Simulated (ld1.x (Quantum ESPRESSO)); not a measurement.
# Ta: generating and testing a TM potential, part 2 of 2

Task: generate the file, and judge it by its errors in other configurations, its logarithmic derivatives, its ghosts and its cutoff.

ld1.x (Quantum ESPRESSO) 7.5; PW91, fully relativistic. The steps go on from the part before.

**3. Transferability test**

Ta.test.in

```
 &input
   title='Ta', zed=73., rel=2, dft='PW91', iswitch=2,
   config='[Xe] 4f14 5d3 6s0 6p0', rel_dist='average'
 /
 &test
   file_pseudo='Ta.UPF', nconf=8,
   configts(1)='5d3 6s0 6p0',
   configts(2)='5d3 6s2 6p0',
   configts(3)='5d3 6s1 6p0',
   configts(4)='5d2 6s0 6p0',
   configts(5)='5d3 6s0 6p2',
   configts(6)='5d2 6s2 6p1',
   configts(7)='5d3 6s1 6p1',
   configts(8)='5d2 6s2 6p0'
 /
```

Command:

```sh
$ ld1.x < Ta.test.in > Ta.test.out
```

Ta.test.out, the pseudopotential blocks, each with the warnings that came before it:

```text
     ---------------------- Testing the pseudopotential ----------------------

     Ta
     dirac relativistic calculation

     atomic number is 73.00   valence charge is  5.00
     dft =PW91   lsd =0 sic =0 latt =0  beta=0.20 tr2=1.0E-14
     mesh =1273 r(mesh) = 100.43799 xmin = -7.00 dx = 0.01250

     n l  j  nl             e AE (Ry)       e PS (Ry)    De AE-PS (Ry)
     3 2 1.5 5D   1( 1.20)       -1.38148       -1.38148       -0.00000
     3 2 2.5 5D   1( 1.80)       -1.32990       -1.32990        0.00000
     1 0 0.5 6S   1( 0.00)       -1.35801       -1.35800       -0.00000
     2 1 0.5 6P   1( 0.00)       -0.97833       -0.92078       -0.05755  !
     2 1 1.5 6P   1( 0.00)       -0.90769       -0.92078        0.01309  !

     eps = 5.0E-15  iter =  6

     Etot =  -31253.284994 Ry,  -15626.642497 Ha, -425222.604710 eV
     Etotps =    -7.646994 Ry,      -3.823497 Ha,    -104.042648 eV

     Ekin =       9.263785 Ry,       4.631892 Ha,     126.040212 eV
     Encl =      -7.921415 Ry,      -3.960708 Ha,    -107.776348 eV
     Ehrt =       4.081231 Ry,       2.040615 Ha,      55.527973 eV
     Ecxc =      -1.687678 Ry,      -0.843839 Ha,     -22.962032 eV
     Epseu=     -11.382915 Ry,      -5.691458 Ha,    -154.872454 eV

     ---------------------- End of pseudopotential test ----------------------

     Warning: convergence not achieved
     ---------------------- Testing the pseudopotential ----------------------

     Ta
     [...]
     n l  j  nl             e AE (Ry)       e PS (Ry)    De AE-PS (Ry)
     3 2 1.5 5D   1( 1.20)       -0.29445       -0.28981       -0.00464
     3 2 2.5 5D   1( 1.80)       -0.25145       -0.24820       -0.00325
     1 0 0.5 6S   1( 2.00)       -0.40395       -0.41525        0.01130  !
     2 1 0.5 6P   1( 0.00)       -0.12925       -0.11149       -0.01777  !
     2 1 1.5 6P   1( 0.00)       -0.09748       -0.11149        0.01401  !

     eps = 1.6E-09  iter =201

     Etot =  -31255.016754 Ry,  -15627.508377 Ha, -425246.166509 eV
     Etotps =    -9.394762 Ry,      -4.697381 Ha,    -127.822250 eV
     dEtot_ae =      -1.731760 Ry
     dEtot_ps =      -1.747768 Ry,   Delta E=       0.016008 Ry

     [...]
     ---------------------- End of pseudopotential test ----------------------

     Warning: convergence not achieved
     ---------------------- Testing the pseudopotential ----------------------

     Ta
     [...]
     n l  j  nl             e AE (Ry)       e PS (Ry)    De AE-PS (Ry)
     3 2 1.5 5D   1( 1.20)       -0.80429       -0.80406       -0.00023
     3 2 2.5 5D   1( 1.80)       -0.75726       -0.75786        0.00061
     1 0 0.5 6S   1( 1.00)       -0.85873       -0.86806        0.00933  !
     2 1 0.5 6P   1( 0.00)       -0.52803       -0.49572       -0.03232  !
     2 1 1.5 6P   1( 0.00)       -0.47583       -0.49572        0.01989  !

     eps = 2.9E-10  iter =201

     Etot =  -31254.389757 Ry,  -15627.194878 Ha, -425237.635777 eV
     Etotps =    -8.756926 Ry,      -4.378463 Ha,    -119.144042 eV
     dEtot_ae =      -1.104763 Ry
     dEtot_ps =      -1.109932 Ry,   Delta E=       0.005169 Ry

     [...]
     ---------------------- End of pseudopotential test ----------------------

     ---------------------- Testing the pseudopotential ----------------------

     Ta
     [...]
     n l  j  nl             e AE (Ry)       e PS (Ry)    De AE-PS (Ry)
     3 2 1.5 5D   1( 0.80)       -2.18113       -2.17530       -0.00583  !
     3 2 2.5 5D   1( 1.20)       -2.12069       -2.11437       -0.00632  !
     1 0 0.5 6S   1( 0.00)       -2.00174       -1.99022       -0.01152  !
     2 1 0.5 6P   1( 0.00)       -1.55635       -1.46897       -0.08738  !
     2 1 1.5 6P   1( 0.00)       -1.46005       -1.46897        0.00892  !

     eps = 7.3E-15  iter = 15

     Etot =  -31251.545635 Ry,  -15625.772817 Ha, -425198.939527 eV
     Etotps =    -5.909145 Ry,      -2.954572 Ha,     -80.398008 eV
     dEtot_ae =       1.739359 Ry
     dEtot_ps =       1.737849 Ry,   Delta E=       0.001510 Ry

     [...]
     ---------------------- End of pseudopotential test ----------------------

     ---------------------- Testing the pseudopotential ----------------------

     Ta
     [...]
     n l  j  nl             e AE (Ry)       e PS (Ry)    De AE-PS (Ry)
     3 2 1.5 5D   1( 1.20)       -0.47512       -0.48327        0.00814  !
     3 2 2.5 5D   1( 1.80)       -0.42803       -0.43621        0.00818  !
     1 0 0.5 6S   1( 0.00)       -0.53334       -0.54483        0.01149  !
     2 1 0.5 6P   1( 0.67)       -0.22961       -0.20519       -0.02442  !
     2 1 1.5 6P   1( 1.33)       -0.18826       -0.20519        0.01694  !

     eps = 4.7E-16  iter = 13

     Etot =  -31254.386475 Ry,  -15627.193238 Ha, -425237.591128 eV
     Etotps =    -8.751020 Ry,      -4.375510 Ha,    -119.063690 eV
     dEtot_ae =      -1.101481 Ry
     dEtot_ps =      -1.104026 Ry,   Delta E=       0.002545 Ry

     [...]
     ---------------------- End of pseudopotential test ----------------------

     Warning: convergence not achieved
     ---------------------- Testing the pseudopotential ----------------------

     Ta
     [...]
     n l  j  nl             e AE (Ry)       e PS (Ry)    De AE-PS (Ry)
     3 2 1.5 5D   1( 0.80)       -0.48587       -0.47781       -0.00806  !
     3 2 2.5 5D   1( 1.20)       -0.43620       -0.42977       -0.00644  !
     1 0 0.5 6S   1( 2.00)       -0.51872       -0.53467        0.01595  !
     2 1 0.5 6P   1( 0.33)       -0.20567       -0.17823       -0.02745  !
     2 1 1.5 6P   1( 0.67)       -0.16245       -0.17823        0.01577  !

     eps = 7.3E-10  iter =201

     Etot =  -31254.798303 Ry,  -15627.399151 Ha, -425243.194325 eV
     Etotps =    -9.183555 Ry,      -4.591777 Ha,    -124.948626 eV
     dEtot_ae =      -1.513309 Ry
     dEtot_ps =      -1.536561 Ry,   Delta E=       0.023252 Ry

     [...]
     ---------------------- End of pseudopotential test ----------------------

     Warning: convergence not achieved
     ---------------------- Testing the pseudopotential ----------------------

     Ta
     [...]
     n l  j  nl             e AE (Ry)       e PS (Ry)    De AE-PS (Ry)
     3 2 1.5 5D   1( 1.20)       -0.38998       -0.39149        0.00152
     3 2 2.5 5D   1( 1.80)       -0.34487       -0.34709        0.00221
     1 0 0.5 6S   1( 1.00)       -0.47438       -0.48392        0.00954  !
     2 1 0.5 6P   1( 0.33)       -0.18302       -0.16137       -0.02164  !
     2 1 1.5 6P   1( 0.67)       -0.14584       -0.16137        0.01553  !

     eps = 3.9E-11  iter =201

     Etot =  -31254.710390 Ry,  -15627.355195 Ha, -425241.998219 eV
     Etotps =    -9.081094 Ry,      -4.540547 Ha,    -123.554574 eV
     dEtot_ae =      -1.425397 Ry
     dEtot_ps =      -1.434100 Ry,   Delta E=       0.008703 Ry

     [...]
     ---------------------- End of pseudopotential test ----------------------

     Warning: convergence not achieved
     ---------------------- Testing the pseudopotential ----------------------

     Ta
     [...]
     n l  j  nl             e AE (Ry)       e PS (Ry)    De AE-PS (Ry)
     3 2 1.5 5D   1( 0.80)       -0.92569       -0.91558       -0.01011  !
     3 2 2.5 5D   1( 1.20)       -0.87428       -0.86591       -0.00837  !
     1 0 0.5 6S   1( 2.00)       -0.92585       -0.94260        0.01675  !
     2 1 0.5 6P   1( 0.00)       -0.57433       -0.53571       -0.03863  !
     2 1 1.5 6P   1( 0.00)       -0.51553       -0.53571        0.02017  !

     eps = 3.2E-10  iter =201

     Etot =  -31254.447332 Ry,  -15627.223666 Ha, -425238.419131 eV
     Etotps =    -8.831205 Ry,      -4.415603 Ha,    -120.154670 eV
     dEtot_ae =      -1.162339 Ry
     dEtot_ps =      -1.184212 Ry,   Delta E=       0.021873 Ry

     [...]
     ---------------------- End of pseudopotential test ----------------------
```

Excitation and ionisation energies from 5d3 6s0 6p0, with the error of the potential. A star marks tests that logged a warning.

| valence configuration | charge | ΔE all-electron (eV) | error AE − PS (meV) |
| --- | --- | --- | --- |
| 5d3 6s2 6p0 * | 0 | -23.562 | +218 |
| 5d3 6s1 6p0 * | +1 | -15.031 | +70 |
| 5d2 6s0 6p0 | +3 | 23.665 | +21 |
| 5d3 6s0 6p2 | 0 | -14.986 | +35 |
| 5d2 6s2 6p1 * | 0 | -20.590 | +316 |
| 5d3 6s1 6p1 * | 0 | -19.394 | +118 |
| 5d2 6s2 6p0 * | +1 | -15.814 | +298 |

**4. Scattering by logarithmic derivatives**

Taken from the files of the generation run. The phase is arctan(r·u′/u) with u = r·R, unwrapped, with energies in Ry. A pole is an energy at which the radial function vanishes at the test radius. The pseudo phase is shifted by a multiple of π to meet the all-electron one at the reference energy. Levels narrower than the energy grid can be missing from the poles. The last column is the largest difference on the grid between −1 and +1 Ry.

| channel | radius (bohr) | reference (Ry) | poles AE | poles PS | window around the reference with phases within 0.05 rad (Ry) | largest difference near zero (rad) |
| --- | --- | --- | --- | --- | --- | --- |
| s | 2.90 | -1.36 | 0.35 | 0.42 | below 2.3 | 0.012 |
| p1/2 | 2.90 | -0.98 | 1.43 | 0.17, 3.48 | not even at the reference energy | 2.675 |
| p3/2 | 2.90 | -0.91 | 1.91 | 0.17, 3.48 | not even at the reference energy | 2.743 |
| d3/2 | 2.90 | -1.38 | -0.99, 4.17 | -0.97 | below -0.1 | 0.335 |
| d5/2 | 2.90 | -1.33 | -0.90, 4.30 | -0.88 | below 0.0 | 0.258 |

Phases (rad) along the scan:

```csv
E (Ry),p3/2 AE,p3/2 PS,s AE,s PS
-3.00,1.339,1.296,1.236,1.237
-2.52,1.289,1.252,1.133,1.135
-2.04,1.220,1.182,0.889,0.892
-1.56,1.101,1.056,0.030,0.031
-1.08,0.825,0.762,-1.053,-1.052
-0.60,0.000,-0.138,-1.372,-1.369
-0.12,-0.960,-1.184,-1.499,-1.494
0.36,-1.294,-1.999,-1.572,-1.564
0.84,-1.432,-4.174,-1.625,-1.614
1.32,-1.509,-4.465,-1.673,-1.655
1.80,-1.561,-4.568,-1.725,-1.697
2.28,-1.602,-4.627,-1.794,-1.746
2.76,-1.640,-4.667,-1.906,-1.812
3.24,-1.680,-4.698,-2.154,-1.926
3.72,-1.729,-4.725,-2.954,-2.195
4.20,-1.798,-4.750,-4.020,-3.156
4.68,-1.923,-4.775,-4.366,-4.183
```

**5. Plane-wave convergence, by spherical Bessel functions**

This step uses the generator's waves and projectors in a separate script. Basis: spherical Bessel functions vanishing at 20 bohr, q² up to the cutoff; potential fixed at the reference.

All-electron valence levels (Ry): 6s -1.3580, 5d3/2 -1.3815, 5d5/2 -1.3299, 6p1/2 -0.9783, 6p3/2 -0.9077. The lowest levels of each channel (Ry) by cutoff; the last column sums, over occupied levels, occupation times the distance from the level at 400 Ry. A positive value at high cutoff is not a bound level.

```csv
cutoff (Ry),s #1,s #2,d3/2 #1,d5/2 #1,p1/2 #1,p3/2 #1,f #1,Σ f·Δε (mRy)
8,-12.9387,-1.2579,-0.9969,-1.0014,-0.8907,-0.8907,-0.3066,1052.8
12,-14.6560,-1.3184,-1.2419,-1.2175,-0.8984,-0.8984,-0.3075,369.8
18,-14.7182,-1.3530,-1.3655,-1.3182,-0.9151,-0.9151,-0.3075,40.3
21,-14.7223,-1.3552,-1.3766,-1.3265,-0.9180,-0.9180,-0.3076,12.1
25,-14.7293,-1.3554,-1.3803,-1.3292,-0.9192,-0.9192,-0.3076,2.8
30,-14.8403,-1.3558,-1.3814,-1.3298,-0.9194,-0.9194,-0.3077,0.2
40,-15.1436,-1.3566,-1.3814,-1.3299,-0.9198,-0.9198,-0.3077,0.1
400,-15.3442,-1.3580,-1.3815,-1.3299,-0.9208,-0.9208,-0.3077,0.0
```

The sum stays within 10 mRy from 25 Ry and within 1 mRy from 30 Ry. The sum leaves out empty levels, which can need more. Ghost test: ghost state, bound below the all-electron valence or empty levels of the same l: s at -208.8 eV.

**6. Results**

This closing draws on all 2 parts.

```
                                                quantity                                                      value
               cutoffs for 10 and 1 mRy, occupied levels                                            25 Ry and 30 Ry
                                            bound ghosts                                            s at -208.77 eV
                            largest test error (AE − PS)  +316 meV, for 5d2 6s2 6p1 (one of 5 tests with a warning)
largest phase difference near zero energy, channels read                                                  2.743 rad
```

In words: A bound ghost (s) makes it unfit for use: electrons can fall into a state that the atom doesn't have. The worst unpolarised test, 5d2 6s2 6p1, is off by 316 meV on 20.6 eV; by total energies transferability rates as poor. It counts as soft on the atom at that tolerance, with 25 Ry needed at the looser tolerance. Near zero energy the largest phase difference among the channels read is 2.74 rad, in the p3/2 channel. The pseudo curves have poles with no partner nearby in the atom's: p1/2 at 0.17 Ry, p3/2 at 0.17 Ry. At positive energy that is a spurious or a displaced resonance.

The run behind this took 4.2 s of wall time on one thread (processor not recorded).
